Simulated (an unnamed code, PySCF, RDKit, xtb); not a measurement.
# Solving As4, step by step, part 2 of 2

Task: start from the formula As4, draw up candidate structures, narrow them down in stages, and characterise the one that lies lowest at 298.15 K.

xtb, the unnamed code and PySCF; isolated molecules. Earlier steps stand in the parts before.

**12. The ranking**

Energies in kcal/mol from c529; G adds the thermal terms to the CCSD(T)/def2-SVP + MP2/def2-TZVPP - MP2/def2-SVP energy. The columns left of the relaxed level are at the tight-binding geometries.

| label | SMILES | spin | GFN2-xTB | HF/STO-3G | r2SCAN-D4/def2-SVP | r2SCAN-D4/def2-SVP, relaxed | HF/def2-SVP | MP2/def2-SVP | CCSD(T)/def2-SVP + MP2/def2-TZVPP - MP2/def2-SVP | G | share at equilibrium | T1 |
| --- | --- | --- | --- | --- | --- | --- | --- | --- | --- | --- | --- | --- |
| c529 | [As]12[As]3[As]1[As]23 | singlet | 0.0 | 0.0 | 0.0 | 0.0 | 0.0 | 0.0 | 0.0 | 0.0 | 100.0 % | 0.011 |
| c705 | [As]1[As]2[As][As]12 ‡ | singlet | 33.8 | 73.9 | 46.6 | 47.7 | 53.5 | 47.1 | 48.7 | 46.9 | < 0.1 % | 0.017 |
| c070 | [As]1=[As][As]=[As]1 | singlet | 41.7 | 74.2 | 54.5 | 56.0 | 53.2 | 55.3 | 54.0 | 51.4 | < 0.1 % | 0.012 |

‡ marks the bonded skeleton alone, with all bonds drawn single: no Lewis structure was assigned that passes a check against the bond lengths.

Lowest found: c529, `[As]12[As]3[As]1[As]23`, a singlet of point group Td. Bond lengths: As1–As2 2.440 Å, As1–As3 2.440 Å, As2–As3 2.440 Å, As1–As4 2.440 Å, As2–As4 2.440 Å, As3–As4 2.440 Å. Some angles: As1–As2–As3 60.0°, As1–As2–As4 60.0°, As3–As2–As4 60.0°, As2–As1–As3 60.0°, As2–As1–As4 60.0°, As3–As1–As4 60.0°, As1–As3–As2 60.0°, As1–As3–As4 60.0°, As2–As3–As4 60.0°, As1–As4–As2 60.0°.

```xyz
4

As    0.4735    0.2591    0.5302
As   -1.0667    0.9296   -1.2395
As   -0.1413   -1.3279   -1.2183
As   -1.7830   -0.6666    0.4612
```

**13. Density, orbitals and dipole (PBE0/def2-TZVPD)**

File input.yaml:

```yaml
crystal:
  periodic: [false, false, false]
  atoms:
    - {symbol: As, position_ang: [0.473481, 0.259091, 0.530154]}
    - {symbol: As, position_ang: [-1.066738, 0.929648, -1.239474]}
    - {symbol: As, position_ang: [-0.141283, -1.327915, -1.218269]}
    - {symbol: As, position_ang: [-1.783039, -0.666584, 0.461250]}
basis:
  gaussian: {orbitals: def2-TZVPD}
hamiltonian: {xc: {name: PBE0}}
output: {forces: true, orbitals: {seedname: orbitals}}
```

The run is started by

```
$ dft run input.yaml --threads 2 --pin off --max-ram 4350MiB --events-out events.jsonl --progress --plain --runs-dir runs
```

Output, shortened:

```text
Warning: RAYON_NUM_THREADS=2 ignored (pool sized by the plan → 2); use --threads N
Functional definition: PBE0
  name "PBE0"
[...]
1748 factors; their error is unknown
[...]
mean field -243339.03466829 eV, -8942.5445829379 hartree, gradient 3.1e-5 eV, S^2 0.000000; 0 other end points of the search recorded, 0 dependent functions left out
[...]
reference -243339.03469257 eV, -8942.5445838301 hartree; 66, 66 occupied and 150, 150 virtual orbitals, 1748 factors
Total energy: -243339.03469257 eV, -8942.5445838301 hartree
Atom 0 at     0.473481     0.259091     0.530154 Å, force    -0.259266    -0.108264    -0.210806 eV/Å
Atom 1 at    -1.066738     0.929648    -1.239474 Å, force     0.102810    -0.265900     0.205200 eV/Å
Atom 2 at    -0.141283    -1.327915    -1.218269 Å, force    -0.114747     0.264816     0.200217 eV/Å
Atom 3 at    -1.783039    -0.666584     0.461250 Å, force     0.271203     0.109348    -0.194610 eV/Å
Dipole moment:     0.000001     0.000002     0.000000 e Å
```

Run time: 27 s. Hardware: 2 threads of Intel Xeon at 2.50GHz (Skylake/Cascade Lake), shared host; peak memory 1.1 GiB.

**14. Frequencies after a tight-binding relaxation (GFN2-xTB)**

File start.xyz:

```xyz
4
c529
As     0.473481     0.259091     0.530154
As    -1.066738     0.929648    -1.239474
As    -0.141283    -1.327915    -1.218269
As    -1.783039    -0.666584     0.461250
```

The run is started by

```
$ xtb start.xyz --gfn 2 --ohess tight
```

Output, shortened:

```text
* xtb version 6.7.1
[...]
          :  # basis functions                  40          :
[...]
          :  # electrons                        20          :
[...]
          :  Hamiltonian                  GFN2-xTB          :
[...]
          :  net charge                          0          :
          :  unpaired electrons                  0          :
[...]
   *** convergence criteria satisfied after 11 iterations ***
[...]
   *** GEOMETRY OPTIMIZATION CONVERGED AFTER 5 ITERATIONS ***
[...]
   *** convergence criteria satisfied after 3 iterations ***
[...]
         ::                     SUMMARY                     ::
         :::::::::::::::::::::::::::::::::::::::::::::::::::::
         :: total energy              -9.523932166540 Eh    ::
         :: gradient norm              0.000378934251 Eh/a0 ::
         :: HOMO-LUMO gap              3.734085409554 eV    ::
         ::.................................................::
         :: SCC energy                -9.536990964261 Eh    ::
         :: -> isotropic ES           -0.010071555619 Eh    ::
         :: -> anisotropic ES          0.003029974074 Eh    ::
         :: -> anisotropic XC         -0.001346545011 Eh    ::
         :: -> dispersion             -0.005472124843 Eh    ::
         :: repulsion energy           0.013058797721 Eh    ::
         :: add. restraining           0.000000000000 Eh    ::
         :: total charge              -0.000000000000 e     ::
         :::::::::::::::::::::::::::::::::::::::::::::::::::::
[...]
        10        2.0000           -0.3251494              -8.8478 (HOMO)
        11                         -0.1879243              -5.1137 (LUMO)
[...]
     #   Z          covCN         q      C6AA      α(0)
     1  33 As       2.915     0.000   214.237    26.824
     2  33 As       2.915    -0.000   214.237    26.824
     3  33 As       2.915    -0.000   214.237    26.824
     4  33 As       2.915     0.000   214.237    26.824
[...]
molecular dipole:
                 x           y           z       tot (Debye)
 q only:        0.000       0.000       0.000
   full:       -0.000      -0.000      -0.000       0.000
molecular quadrupole (traceless):
[...]
          | TOTAL ENERGY               -9.523932166540 Eh   |
          | TOTAL ENTHALPY             -9.513800516034 Eh   |
          | TOTAL FREE ENERGY          -9.550993871025 Eh   |
          | GRADIENT NORM               0.000378934409 Eh/α |
[...]
```

**15. Electronic excitations (TD-PBE0/def2-SVPD)**

An in-house driver calls PySCF's response routines at TD-PBE0/def2-SVPD; it has no typed input.

Output:

```text
coarse grid: 29328 points
cycle   1  E = -8941.4296027850  dE = -2.357e+00  |g| = 3.372e-01  |ddm| = 3.879e+00
cycle   2  E = -8941.4338336734  dE = -4.231e-03  |g| = 2.674e-01  |ddm| = 5.502e-01
cycle   3  E = -8941.4399369047  dE = -6.103e-03  |g| = 6.327e-03  |ddm| = 2.926e-01
cycle   4  E = -8941.4399479638  dE = -1.106e-05  |g| = 3.303e-03  |ddm| = 2.155e-02
cycle   5  E = -8941.4399513932  dE = -3.429e-06  |g| = 1.143e-03  |ddm| = 7.321e-03
final grid: 52296 points
cycle   6  E = -8941.4398298466  dE =  9.736e-08  |g| = 1.419e-03  |ddm| = 4.203e-03
cycle   7  E = -8941.4398296159  dE =  2.307e-07  |g| = 1.726e-03  |ddm| = 4.578e-03
cycle   8  E = -8941.4398303796  dE = -7.637e-07  |g| = 9.296e-05  |ddm| = 2.473e-03
cycle   9  E = -8941.4398303826  dE = -3.005e-09  |g| = 1.320e-05  |ddm| = 1.502e-04
cycle  10  E = -8941.4398303827  dE = -7.640e-11  |g| = 3.494e-06  |ddm| = 2.625e-05
converged SCF energy = -8941.4398303827

Static polarisability (au): isotropic 114.573, principal 114.573 114.573 114.574

Singlet excitations
state   eV       nm        f      main configurations
  1   4.4705    277.3   0.00000   H->L+2 0.46, H-1->L+2 0.25, H->L 0.12
  2   4.4705    277.3   0.00000   H->L+1 0.54, H-1->L 0.29, H->L 0.13
  3   4.4705    277.3   0.00000   H-1->L 0.36, H-1->L+2 0.26, H->L+1 0.20
  4   4.7883    258.9   0.00000   H->L+4 0.73, H->L+3 0.10, H-1->L+4 0.08
  5   4.7883    258.9   0.00000   H-1->L+3 0.56, H->L+3 0.13, H-1->L+4 0.11
  6   4.7883    258.9   0.00000   H-1->L+5 0.48, H->L+5 0.33
  7   4.8695    254.6   0.00526   H-1->L+2 0.20, H-1->L+5 0.19, H->L+5 0.16
  8   4.8695    254.6   0.00526   H-1->L+4 0.27, H-1->L+1 0.18, H->L 0.12

Triplet excitations (Tamm-Dancoff, eV): 3.8045 3.8045 3.8045
```

The roots found:

| excited state | energy (eV) | strength |
| --- | --- | --- |
| 1 | 4.471 | 0.0000 |
| 2 | 4.471 | 0.0000 |
| 3 | 4.471 | 0.0000 |
| 4 | 4.788 | 0.0000 |
| 5 | 4.788 | 0.0000 |
| 6 | 4.788 | 0.0000 |
| 7 | 4.870 | 0.0053 |
| 8 | 4.870 | 0.0053 |

**16. NMR shieldings (GIAO PBE0/pcSseg-1)**

An in-house driver calls PySCF's response routines at GIAO PBE0/pcSseg-1; it has no typed input.

Output:

```text
coarse grid: 29328 points
cycle   1  E = -8941.5367471170  dE = -2.718e+00  |g| = 1.334e+00  |ddm| = 3.521e+00
cycle   2  E = -8941.5483280294  dE = -1.158e-02  |g| = 9.204e-01  |ddm| = 9.321e-01
cycle   3  E = -8941.5920437703  dE = -4.372e-02  |g| = 1.356e-01  |ddm| = 5.924e-01
cycle   4  E = -8941.5932954118  dE = -1.252e-03  |g| = 2.226e-02  |ddm| = 1.167e-01
cycle   5  E = -8941.5934525666  dE = -1.572e-04  |g| = 1.033e-03  |ddm| = 3.066e-02
cycle   6  E = -8941.5934528667  dE = -3.000e-07  |g| = 1.421e-04  |ddm| = 1.971e-03
final grid: 52296 points
cycle   7  E = -8941.5933261472  dE = -3.663e-08  |g| = 1.600e-04  |ddm| = 6.426e-04
cycle   8  E = -8941.5933261271  dE =  2.009e-08  |g| = 2.998e-04  |ddm| = 5.560e-04
cycle   9  E = -8941.5933261526  dE = -2.552e-08  |g| = 4.276e-05  |ddm| = 4.073e-04
cycle  10  E = -8941.5933261530  dE = -4.165e-10  |g| = 3.606e-06  |ddm| = 5.014e-05
converged SCF energy = -8941.5933261530

GIAO shielding tensors (ppm)
atom      isotropic    diamagn.    paramagn.     s11        s22        s33       span
  0 As    2441.348    2871.128    -429.780   1807.472   2758.285   2758.286    950.814
  1 As    2441.352    2875.262    -433.910   1807.473   2758.290   2758.293    950.821
  2 As    2441.345    2874.885    -433.540   1807.471   2758.280   2758.282    950.811
  3 As    2441.344    2875.677    -434.333   1807.470   2758.281   2758.283    950.813
```

Isotropic shieldings, averaged over atoms that the bond graph makes equivalent (absolute, not shifts):

| atoms | shielding (ppm) |
| --- | --- |
| As1, As2, As3, As4 | 2441.3 |

**17. The cation at the same geometry (PBE0/def2-TZVPD)**

File input.yaml:

```yaml
crystal:
  periodic: [false, false, false]
  atoms:
    - symbol: As
      position_ang: [0.473481, 0.259091, 0.530154]
    - symbol: As
      position_ang: [-1.066738, 0.929648, -1.239474]
    - symbol: As
      position_ang: [-0.141283, -1.327915, -1.218269]
    - symbol: As
      position_ang: [-1.783039, -0.666584, 0.461250]
basis:
  gaussian:
    orbitals: def2-TZVPD
total_charge: 1
magnetization:
  spin_polarized: true
  initial_magnetization: 1
hamiltonian:
  xc: {name: PBE0}
```

The run is started by

```
$ dft run input.yaml --threads 2 --pin off --max-ram 4350MiB --events-out events.jsonl --progress --plain --runs-dir runs
```

Output, shortened:

```text
Warning: RAYON_NUM_THREADS=2 ignored (pool sized by the plan → 2); use --threads N
[... 2 set-up lines as earlier in the session ...]
[...]
1382 factors; integrals over basis functions are off by at most 5.4e-4 eV
[...]
mean field -243330.19488271 eV, -8942.2197268096 hartree, gradient 9.9e-6 eV, S^2 0.756817; 10 other end points of the search recorded, 0 dependent functions left out
reference -243330.19490664 eV, -8942.2197276892 hartree; 66, 65 occupied and 150, 151 virtual orbitals, 1382 factors
Total energy: -243330.19490664 eV, -8942.2197276892 hartree
```

Run time: 4.9 min. Hardware: 2 threads of Intel Xeon at 2.50GHz (Skylake/Cascade Lake), shared host; peak memory 1.4 GiB.

Difference from the parent: 8.84 eV.

**18. The anion at the same geometry (PBE0/def2-TZVPD)**

File input.yaml:

```yaml
crystal:
  periodic: [false, false, false]
  atoms:
    - {symbol: As, position_ang: [0.473481, 0.259091, 0.530154]}
    - {symbol: As, position_ang: [-1.066738, 0.929648, -1.239474]}
    - {symbol: As, position_ang: [-0.141283, -1.327915, -1.218269]}
    - {symbol: As, position_ang: [-1.783039, -0.666584, 0.461250]}
basis:
  gaussian:
    orbitals: def2-TZVPD
total_charge: -1
magnetization:
  spin_polarized: true
  initial_magnetization: 1
hamiltonian:
  xc: pbe0
scf:
  lower_state_search: off
```

The run is started by

```
$ dft run input.yaml --threads 2 --pin off --max-ram 4350MiB --events-out events.jsonl --progress --plain --runs-dir runs
```

Output, shortened:

```text
Warning: RAYON_NUM_THREADS=2 ignored (pool sized by the plan → 2); use --threads N
[... 2 set-up lines as earlier in the session ...]
[...]
1382 factors; integrals over basis functions are off by at most 5.4e-4 eV
[...]
mean field -243338.60388073 eV, -8942.5287517872 hartree, gradient 2.7e-6 eV, S^2 0.754428; 0 other end points of the search recorded, 0 dependent functions left out
reference -243338.60390773 eV, -8942.5287527793 hartree; 67, 66 occupied and 149, 150 virtual orbitals, 1382 factors
Total energy: -243338.60390773 eV, -8942.5287527793 hartree
Checks for a lower state left out: stability, starts, cluster_reference, orbital_swaps, neighbouring_geometries, increment
```

It took 56 s on 2 threads of Intel Xeon at 2.50GHz (Skylake/Cascade Lake), shared host; peak memory 1.2 GiB.

Parent less the species with the added electron: -0.43 eV. The extra electron isn't bound at this geometry, so the number measures the basis, not the molecule.

**19. The triplet at the same geometry (PBE0/def2-TZVPD)**

File input.yaml:

```yaml
basis:
  gaussian:
    orbitals: def2-TZVPD
crystal:
  periodic: [false, false, false]
  atoms:
    - {symbol: As, position_ang: [0.473481, 0.259091, 0.530154]}
    - {symbol: As, position_ang: [-1.066738, 0.929648, -1.239474]}
    - {symbol: As, position_ang: [-0.141283, -1.327915, -1.218269]}
    - {symbol: As, position_ang: [-1.783039, -0.666584, 0.461250]}
magnetization:
  spin_polarized: true
  initial_magnetization: 2
hamiltonian:
  xc: {name: PBE0}
```

The run is started by

```
$ dft run input.yaml --threads 2 --pin off --max-ram 4350MiB --events-out events.jsonl --progress --plain --runs-dir runs
```

Output, shortened:

```text
Warning: RAYON_NUM_THREADS=2 ignored (pool sized by the plan → 2); use --threads N
[... 2 set-up lines as earlier in the session ...]
[...]
1382 factors; integrals over basis functions are off by at most 5.4e-4 eV
[...]
mean field -243335.18975686 eV, -8942.4032850492 hartree, gradient 1.6e-6 eV, S^2 2.009331; 10 other end points of the search recorded, 0 dependent functions left out
reference -243335.18978370 eV, -8942.4032860352 hartree; 67, 65 occupied and 149, 151 virtual orbitals, 1382 factors
Total energy: -243335.18978370 eV, -8942.4032860352 hartree
```

Run time: 5.4 min. Hardware: 2 threads of Intel Xeon at 2.50GHz (Skylake/Cascade Lake), shared host; peak memory 1.3 GiB.

It lies 3.84 eV above the singlet.

**20. Results**

What follows sums up all 2 parts.

| quantity | value |
| --- | --- |
| lowest structure found | [As]12[As]3[As]1[As]23, singlet, Td |
| next finalist | [As]1[As]2[As][As]12 ‡, singlet, 46.9 kcal/mol higher in G |
| share at equilibrium, among the finalists | 100.0 % |
| funnel | 20 starts, 5 minima at GFN2-xTB, 7 screening runs, 3 relaxed, 3 ranked |
| harmonic wavenumbers, lowest and highest (r2SCAN-D4/def2-SVP) | 213 and 360 cm⁻¹ |
| rotational constants, same geometry | 0.03779 cm⁻¹ |
| dipole moment (PBE0/def2-TZVPD) | 0.00 D |
| HOMO energy (PBE0/def2-TZVPD) | -7.00 eV |
| LUMO energy (PBE0/def2-TZVPD) | -1.12 eV |
| HOMO–LUMO gap (PBE0/def2-TZVPD) | 5.88 eV |
| lowest excitation (TD-PBE0/def2-SVPD) | 4.47 eV (f = 0.000) |
| lowest triplet excitation, same level, Tamm-Dancoff | 3.80 eV |
| vertical ionisation energy | 8.84 eV |
| vertical electron affinity | -0.43 eV (unbound: the value depends on the basis) |
| vertical triplet less singlet | +3.84 eV |

What this shows: The lowest structure found is `[As]12[As]3[As]1[As]23`. It came from a random start; the drawn patterns missed it. Among the finalists first place is clear (46.9 kcal/mol); structures outside the list aren't covered. GFN2-xTB, HF/STO-3G, r2SCAN-D4/def2-SVP, r2SCAN-D4/def2-SVP, relaxed, HF/def2-SVP and MP2/def2-SVP already put its bonding pattern lowest among the structures in one piece. Lowest found is not proven lowest: the search is finite, and each finalist counts with one conformer.

‡ marks the bonded skeleton alone, with all bonds drawn single: no Lewis structure was assigned that passes a check against the bond lengths.
